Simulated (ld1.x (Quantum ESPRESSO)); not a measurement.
# Promethium: generating and testing an ultrasoft potential

Do these settings give a usable potential? It is generated, then checked for transferability, scattering, ghosts and hardness.

Program: ld1.x (Quantum ESPRESSO) 7.5. Reference atom: LDA (PW92), scalar-relativistic, spherical and spin-unpolarised. All values are calculated.

### 1 Starting point

The settings as typed:

- element: promethium (Pm, Z = 61)
- type: ultrasoft
- frozen core: [Kr] 4d10
- valence charge: 15
- reference configuration: 4f5 5s2 5p6 5d0 6s2 6p0
- partial waves: 5s (bound): rcut 2.00, rcutus 2.80 bohr; 6s (bound): rcut 2.00, rcutus 2.80 bohr; 5p (bound): rcut 2.20, rcutus 2.85 bohr; 6p (bound, empty): rcut 2.20, rcutus 2.85 bohr; 5d (bound, empty): rcut 2.70, rcutus 3.00 bohr; 5d channel at 0.35 Ry: rcut 2.70, rcutus 3.00 bohr; 4f (bound): rcut 1.15, rcutus 1.55 bohr; 4f channel at 0.25 Ry: rcut 1.15, rcutus 1.55 bohr
- local potential: all-electron potential smoothed inside 1.20 bohr (lloc = -1)
- core correction: not asked for
- augmentation charge: PSQ, radius 1.15 bohr

The outer shells as boxes (Hund's rule for the drawing; the calculation is spin-unpolarised):

```
[Kr] core
4d [↑↓][↑↓][↑↓][↑↓][↑↓]
4f [↑ ][↑ ][↑ ][↑ ][↑ ][  ][  ]
5s [↑↓]
5p [↑↓][↑↓][↑↓]
5d [  ][  ][  ][  ][  ]
6s [↑↓]
6p [  ][  ][  ]
```

The nodes and maxima of the atom's own shells, from an earlier all-electron run, set the scale for the radii.

All-electron outer shells of the reference configuration (LDA (PW92), scalar-relativistic, ld1.x):

| shell | level (eV) | outermost node (bohr) | outermost maximum (bohr) |
| --- | --- | --- | --- |
| 4p | -236.17 | 0.31 | 0.58 |
| 4d | -122.64 | 0.29 | 0.60 |
| 5s | -41.99 | 0.70 | 1.29 |
| 5p | -22.76 | 0.75 | 1.46 |
| 6s | -3.68 | 1.73 | 3.68 |
| 4f | -2.35 | – | 0.64 |
| 5d | -1.95 | 0.86 | 2.23 |
| 6p | -1.27 | 2.09 | 5.02 |

### 2 Generating the potential

Input file Pm.in:

```
 &input
   title='Pm', zed=61., rel=1, dft='PW', iswitch=3,
   config='[Xe] 4f5 5d0 6s2 6p0',
   nld=4, rlderiv=3.25, eminld=-5.0, emaxld=5.0, deld=0.02
 /
 &inputp
   pseudotype=3, tm=.true., lloc=-1, rcloc=1.20,
   nlcc=.false.,
   which_augfun='PSQ', rmatch_augfun=1.15,
   file_pseudopw='Pm.UPF', file_wfcaegen='ae.wfc', file_wfcncgen='nc.wfc', file_beta='beta', file_chi='chi', file_wfcusgen='us.wfc'
 /
8
5S  1  0   2.00   0.00  2.00  2.80  0.0
6S  2  0   2.00   0.00  2.00  2.80  0.0
5P  2  1   6.00   0.00  2.20  2.85  0.0
6P  3  1   0.00   0.00  2.20  2.85  0.0
5D  3  2   0.00   0.00  2.70  3.00  0.0
5D  3  2   0.00   0.35  2.70  3.00  0.0
4F  4  3   5.00   0.00  1.15  1.55  0.0
4F  4  3   0.00   0.25  1.15  1.55  0.0
 &test
   configts(1)='4f5 5s2 5p6 5d0 6s2 6p0'
 /
```

Started as:

```
$ ld1.x < Pm.in > Pm.out
```

What the program wrote to Pm.out (without the banner and most projector matrices):

```text
     Program LD1 v.7.5
     --------------------------- All-electron run ----------------------------

     Pm
     scalar relativistic calculation

     atomic number is 61.00
     dft =PW   lsd =0 sic =0 latt =0  beta=0.20 tr2=1.0E-14
     Exchange-correlation= PW
                           (   1   4   0   0   0   0   0)
     mesh =1259 r(mesh) = 100.89962 a.u. xmin = -7.00 dx = 0.01250
     1 Ry =  13.60569312 eV, c = 137.03599908

     n l     nl                  e(Ry)          e(Ha)          e(eV)
     1 0     1S 1( 2.00)     -3305.9818     -1652.9909    -44980.1742
     2 0     2S 1( 2.00)      -537.5884      -268.7942     -7314.2626
     2 1     2P 1( 6.00)      -480.3005      -240.1503     -6534.8215
     3 0     3S 1( 2.00)      -117.1905       -58.5952     -1594.4576
     3 1     3P 1( 6.00)       -99.2018       -49.6009     -1349.7099
     4 0     4S 1( 2.00)       -23.2650       -11.6325      -316.5366
     4 1     4P 1( 6.00)       -17.3579        -8.6789      -236.1659
     3 2     3D 1(10.00)       -74.4882       -37.2441     -1013.4630
     5 0     5S 1( 2.00)        -3.0863        -1.5431       -41.9908
     5 1     5P 1( 6.00)        -1.6725        -0.8362       -22.7553
     4 2     4D 1(10.00)        -9.0138        -4.5069      -122.6390
     4 3     4F 1( 5.00)        -0.1724        -0.0862        -2.3452
     5 2     5D 1( 0.00)        -0.1432        -0.0716        -1.9480
     6 0     6S 1( 2.00)        -0.2703        -0.1352        -3.6781
     6 1     6P 1( 0.00)        -0.0931        -0.0465        -1.2661

     final scf error:  7.6E-15 reached in  28 iterations

     Etot =  -20027.031675 Ry,  -10013.515838 Ha, -272481.647137 eV

     Ekin =   21356.967900 Ry,   10678.483950 Ha,  290576.351282 eV
     Encl =  -48710.884856 Ry,  -24355.442428 Ha, -662745.351103 eV
     Eh   =    7769.987543 Ry,    3884.993771 Ha,  105716.066078 eV
     Exc  =    -443.102262 Ry,    -221.551131 Ha,   -6028.713394 eV

     normalization and overlap integrals

     s(1S/1S) =  1.000000  <r> =   0.0232  <r2> =    0.0007  r(max) =   0.0148
     s(2S/2S) =  1.000000  <r> =   0.0990  <r2> =    0.0116  r(max) =   0.0843
     s(2P/2P) =  1.000000  <r> =   0.0871  <r2> =    0.0093  r(max) =   0.0673
     s(3S/3S) =  1.000000  <r> =   0.2608  <r2> =    0.0777  r(max) =   0.2379
     s(3P/3P) =  1.000000  <r> =   0.2590  <r2> =    0.0777  r(max) =   0.2350
     s(4S/4S) =  1.000000  <r> =   0.5932  <r2> =    0.3972  r(max) =   0.5497
     s(4P/4P) =  1.000000  <r> =   0.6282  <r2> =    0.4489  r(max) =   0.5779
     s(3D/3D) =  1.000000  <r> =   0.2363  <r2> =    0.0657  r(max) =   0.1924
     s(5S/5S) =  1.000000  <r> =   1.4389  <r2> =    2.3320  r(max) =   1.2861
     s(5P/5P) =  1.000000  <r> =   1.6957  <r2> =    3.2751  r(max) =   1.4574
     s(4D/4D) =  1.000000  <r> =   0.6887  <r2> =    0.5507  r(max) =   0.6000
     s(4F/4F) =  1.000001  <r> =   1.0667  <r2> =    1.6213  r(max) =   0.6387
     s(5D/5D) =  1.000000  <r> =   3.2826  <r2> =   13.4367  r(max) =   2.2292
     s(6S/6S) =  1.000000  <r> =   4.3168  <r2> =   21.1722  r(max) =   3.6753
     s(6P/6P) =  1.000000  <r> =   5.9968  <r2> =   41.2479  r(max) =   5.0235

     ------------------------ End of All-electron run ------------------------

     --------------------- Generating US pseudopotential ---------------------

      Generating local potential from pseudized AE potential:
      Matching radius rcloc =   1.2000

      Local pseudo, rcloc= 1.208 Estimated cut-off energy=    16.98 Ry
      Wfc-us  5S rcutus= 2.827  Estimated cut-off energy=     7.25 Ry
      Wfc-us  6S rcutus= 2.827  Estimated cut-off energy=    14.78 Ry
      Wfc-us  5P rcutus= 2.827  Estimated cut-off energy=    10.77 Ry
      Wfc-us  6P rcutus= 2.827  Estimated cut-off energy=    20.09 Ry
      Wfc-us  5D rcutus= 2.972  Estimated cut-off energy=    12.83 Ry
      Wfc-us  5D rcutus= 2.972  Estimated cut-off energy=    15.10 Ry
      Wfc-us  4F rcutus= 1.551  Estimated cut-off energy=    65.81 Ry
      Wfc-us  4F rcutus= 1.551  Estimated cut-off energy=    71.69 Ry

     Q pseudized with Bessel functions
     Expected ecutrho=     414.5517 due to l1=  3   l2=  3

     ------------------- End of pseudopotential generation -------------------

     [... the all-electron block is printed once more ...]


     Computing logarithmic derivative in   3.26381
     Computing logarithmic derivative in   3.26381
     Computing the partial wave expansion
     R is outside the sphere for l=    0 j= 0.00
     R is outside the sphere for l=    0 j= 0.00
     R is outside the sphere for l=    1 j= 0.00
     R is outside the sphere for l=    1 j= 0.00
     R is outside the sphere for l=    2 j= 0.00
     R is outside the sphere for l=    2 j= 0.00
     R is outside the sphere for l=    3 j= 0.00
     R is outside the sphere for l=    3 j= 0.00

     ---------------------- Testing the pseudopotential ----------------------

     Pm
     scalar relativistic calculation

     atomic number is 61.00   valence charge is 15.00
     dft =PW   lsd =0 sic =0 latt =0  beta=0.20 tr2=1.0E-14
     mesh =1259 r(mesh) = 100.89962 xmin = -7.00 dx = 0.01250

     n l     nl             e AE (Ry)        e PS (Ry)    De AE-PS (Ry)
     4 3     4F   1( 5.00)       -0.17237       -0.17235       -0.00002
     1 0     5S   1( 2.00)       -3.08627       -3.08626       -0.00001
     2 1     5P   1( 6.00)       -1.67248       -1.67247       -0.00001
     3 2     5D   1( 0.00)       -0.14317       -0.14317       -0.00000
     2 0     6S   1( 2.00)       -0.27034       -0.27033       -0.00000
     3 1     6P   1( 0.00)       -0.09306       -0.09306       -0.00000

     eps = 7.7E-15  iter =  7

     Etot =  -20027.031675 Ry,  -10013.515838 Ha, -272481.647137 eV
     Etotps =  -136.828163 Ry,     -68.414082 Ha,   -1861.642000 eV

     Ekin =      37.445661 Ry,      18.722830 Ha,     509.474169 eV
     Encl =    -368.266194 Ry,    -184.133097 Ha,   -5010.516825 eV
     Ehrt =     124.169318 Ry,      62.084659 Ha,    1689.409640 eV
     Ecxc =     -15.902724 Ry,      -7.951362 Ha,    -216.367588 eV
     Epseu=      85.725776 Ry,      42.862888 Ha,    1166.358606 eV

     ---------------------- End of pseudopotential test ----------------------
```

Wall time 1.6 s (1 thread of Neoverse-V2, shared host). (Generation and the later configuration tests together.)

Partial waves on a coarse radial grid (AE all-electron, PS pseudo):

```csv
r (bohr),6p AE,6p PS
0.150,0.0588,0.0186
0.300,-0.0042,0.0713
0.450,-0.1040,0.1490
0.600,-0.0792,0.2383
0.750,0.0070,0.3242
0.900,0.0933,0.3928
1.050,0.1535,0.4335
1.200,0.1828,0.4405
1.350,0.1851,0.4140
1.500,0.1669,0.3588
1.650,0.1345,0.2836
1.800,0.0930,0.1984
1.950,0.0465,0.1126
2.100,-0.0021,0.0334
2.250,-0.0506,-0.0353
2.400,-0.0977,-0.0930
2.550,-0.1424,-0.1417
2.700,-0.1843,-0.1843
2.850,-0.2230,-0.2230
3.000,-0.2583,-0.2583
3.150,-0.2902,-0.2902
3.300,-0.3189,-0.3189
3.450,-0.3443,-0.3443
3.600,-0.3665,-0.3665
3.750,-0.3858,-0.3858
3.900,-0.4023,-0.4023
```

### 3 Transferability test

Input file Pm.test.in:

```
 &input
   title='Pm', zed=61., rel=1, dft='PW', iswitch=2,
   config='[Xe] 4f5 5d0 6s2 6p0'
 /
 &test
   file_pseudo='Pm.UPF', nconf=10,
   configts(1)='4f5 5s2 5p6 5d0 6s2 6p0',
   configts(2)='4f5 5s2 5p6 5d0 6s1 6p0',
   configts(3)='4f5 5s2 5p6 5d0 6s0 6p0',
   configts(4)='4f4 5s2 5p6 5d0 6s0 6p0',
   configts(5)='4f5 5s2 5p5 5d0 6s2 6p0',
   configts(6)='4f5 5s2 5p6 5d1 6s0 6p0',
   configts(7)='4f5 5s2 5p6 5d1 6s1 6p0',
   configts(8)='4f3 5s2 5p6 5d0 6s0 6p0',
   configts(9)='4f5 5s2 5p6 5d0 6s2 6p0', lsdts(9)=1,
   configts(10)='4f5 5s2 5p6 5d0 6s1 6p0', lsdts(10)=1
 /
```

Started as:

```
$ ld1.x < Pm.test.in > Pm.test.out
```

Pm.test.out, the pseudopotential blocks, each with the warnings that came before it:

```text
     ---------------------- Testing the pseudopotential ----------------------

     Pm
     scalar relativistic calculation

     atomic number is 61.00   valence charge is 15.00
     dft =PW   lsd =0 sic =0 latt =0  beta=0.20 tr2=1.0E-14
     mesh =1259 r(mesh) = 100.89962 xmin = -7.00 dx = 0.01250

     n l     nl             e AE (Ry)        e PS (Ry)    De AE-PS (Ry)
     4 3     4F   1( 5.00)       -0.17237       -0.17235       -0.00002
     1 0     5S   1( 2.00)       -3.08627       -3.08626       -0.00001
     2 1     5P   1( 6.00)       -1.67248       -1.67247       -0.00001
     3 2     5D   1( 0.00)       -0.14317       -0.14317       -0.00000
     2 0     6S   1( 2.00)       -0.27034       -0.27033       -0.00000
     3 1     6P   1( 0.00)       -0.09306       -0.09306       -0.00000

     eps = 7.7E-15  iter =  7

     Etot =  -20027.031675 Ry,  -10013.515838 Ha, -272481.647137 eV
     Etotps =  -136.828163 Ry,     -68.414082 Ha,   -1861.642000 eV

     Ekin =      37.445661 Ry,      18.722830 Ha,     509.474169 eV
     Encl =    -368.266194 Ry,    -184.133097 Ha,   -5010.516825 eV
     Ehrt =     124.169318 Ry,      62.084659 Ha,    1689.409640 eV
     Ecxc =     -15.902724 Ry,      -7.951362 Ha,    -216.367588 eV
     Epseu=      85.725776 Ry,      42.862888 Ha,    1166.358606 eV

     ---------------------- End of pseudopotential test ----------------------

     Warning: n=3, l=1 expected 1 nodes, found 2
     ---------------------- Testing the pseudopotential ----------------------

     Pm
     [...]
     n l     nl             e AE (Ry)        e PS (Ry)    De AE-PS (Ry)
     4 3     4F   1( 5.00)       -0.61925       -0.62148        0.00224
     1 0     5S   1( 2.00)       -3.53805       -3.54129        0.00324
     2 1     5P   1( 6.00)       -2.12259       -2.12359        0.00100
     3 2     5D   1( 0.00)       -0.55056       -0.55140        0.00084
     2 0     6S   1( 1.00)       -0.62951       -0.62977        0.00027
     3 1     6P   1( 0.00)       -0.39792       -0.39792        0.00000

     eps = 4.5E-15  iter = 12

     Etot =  -20026.585585 Ry,  -10013.292792 Ha, -272475.577768 eV
     Etotps =  -136.381761 Ry,     -68.190880 Ha,   -1855.568383 eV
     dEtot_ae =       0.446090 Ry
     dEtot_ps =       0.446403 Ry,   Delta E=      -0.000312 Ry

     [...]
     ---------------------- End of pseudopotential test ----------------------

     ---------------------- Testing the pseudopotential ----------------------

     Pm
     [...]
     n l     nl             e AE (Ry)        e PS (Ry)    De AE-PS (Ry)
     4 3     4F   1( 5.00)       -1.13763       -1.14451        0.00689  !
     1 0     5S   1( 2.00)       -4.06258       -4.06708        0.00450
     2 1     5P   1( 6.00)       -2.64257       -2.64465        0.00208
     3 2     5D   1( 0.00)       -1.01088       -1.01201        0.00113
     2 0     6S   1( 0.00)       -0.99959       -0.99822       -0.00137
     3 1     6P   1( 0.00)       -0.70479       -0.70479        0.00000

     eps = 2.1E-15  iter = 14

     Etot =  -20025.766883 Ry,  -10012.883442 Ha, -272464.438765 eV
     Etotps =  -135.562886 Ry,     -67.781443 Ha,   -1844.427025 eV
     dEtot_ae =       1.264792 Ry
     dEtot_ps =       1.265277 Ry,   Delta E=      -0.000485 Ry

     [...]
     ---------------------- End of pseudopotential test ----------------------
```

7 tests gave no usable energy difference (4f4 5s2 5p6 5d0 6s0 6p0; 4f5 5s2 5p5 5d0 6s2 6p0; 4f5 5s2 5p6 5d1 6s0 6p0; 4f5 5s2 5p6 5d1 6s1 6p0; others); the test run stopped with "negative rho".

Energies count from the reference configuration 4f5 5s2 5p6 5d0 6s2 6p0; the error is all-electron less pseudo. A star marks tests that logged a warning.

| valence configuration | charge | ΔE all-electron (eV) | error AE − PS (meV) |
| --- | --- | --- | --- |
| 4f5 5s2 5p6 5d0 6s1 6p0 * | +1 | 6.069 | -4.2 |
| 4f5 5s2 5p6 5d0 6s0 6p0 | +2 | 17.208 | -6.6 |

### 4 Scattering by logarithmic derivatives

Taken from the files of the generation run. The phase is arctan(r·u′/u) with u = r·R, unwrapped, with energies in Ry. A pole is an energy at which the radial function vanishes at the test radius. The pseudo phase is shifted by a multiple of π to meet the all-electron one at the reference energy. Levels narrower than the energy grid can be missing from the poles. Left out: s, p, where the overlap operator is not positive , so their phases aren't trusted. The last column is the largest difference on the grid between −1 and +1 Ry.

```tsv
channel	radius (bohr)	reference (Ry)	poles AE	poles PS	window around the reference with phases within 0.05 rad (Ry)	largest difference near zero (rad)
d	3.26	-0.14	0.47, 4.86	0.47, 4.29	below 2.0	0.000
f	3.26	-0.17	-0.14, 2.83	-0.14, 2.83	below 4.9	0.000
```

Phases (rad) along the scan:

```csv
E (Ry),d AE,d PS,f AE,f PS
-5.00,1.431,1.431,1.440,1.440
-4.48,1.423,1.423,1.433,1.433
-3.96,1.413,1.413,1.426,1.426
-3.44,1.401,1.400,1.416,1.416
-2.92,1.385,1.384,1.405,1.405
-2.40,1.363,1.363,1.391,1.391
-1.88,1.331,1.331,1.373,1.373
-1.36,1.276,1.275,1.347,1.347
-0.84,1.147,1.147,1.304,1.304
-0.32,0.372,0.372,1.157,1.157
0.20,-1.413,-1.413,-1.911,-1.911
0.72,-1.656,-1.656,-2.165,-2.165
1.24,-1.798,-1.799,-3.195,-3.196
1.76,-2.031,-2.042,-4.331,-4.331
2.28,-2.988,-3.126,-4.594,-4.594
2.80,-4.236,-4.307,-4.707,-4.707
3.32,-4.509,-4.551,-4.789,-4.788
3.84,-4.612,-4.653,-4.882,-4.881
4.36,-4.672,-4.721,-5.070,-5.065
4.88,-4.714,-4.790,-6.030,-5.978
```

### 5 Cutoff and ghost test in a Bessel basis

A separate test, outside the generator: the pseudo-atom's Hamiltonian at the reference potential is diagonalised in spherical Bessel functions j_l(qr) that vanish at 20 bohr, with q² up to the cutoff.

No cutoffs are read. The overlap operator is not positive in s, p (lowest eigenvalue -0.578), so the test is not defined there. The ghost test is not conclusive.

### 6 Outcome

```
                                                quantity                                                     value
                                                 cutoffs                                            not determined
                                            bound ghosts                                            not determined
                            largest test error (AE − PS)  -6.6 meV, for 4f5 5s2 5p6 5d0 6s0 6p0 (7 tests unsolved)
largest phase difference near zero energy, channels read                                                 0.000 rad
         lowest eigenvalue of the overlap (Bessel basis)                                                -0.578 (p)
               density cutoff estimated by the generator                                                    415 Ry
```

The overlap operator is not positive definite in s, p, so a plane-wave run would break down once the basis is large enough. The worst unpolarised test, 4f5 5s2 5p6 5d0 6s0 6p0, is off by 6.6 meV on 17.2 eV; by total energies transferability rates as good where solved. The test run broke off, so later configurations gave nothing; the verdict rests on few tests. No cutoffs are read. Ghosts could not be judged. Near zero energy the phases of the channels with partial waves that could be evaluated agree within 0.001 rad. These are tests on the free atom; a crystal test is still owed.
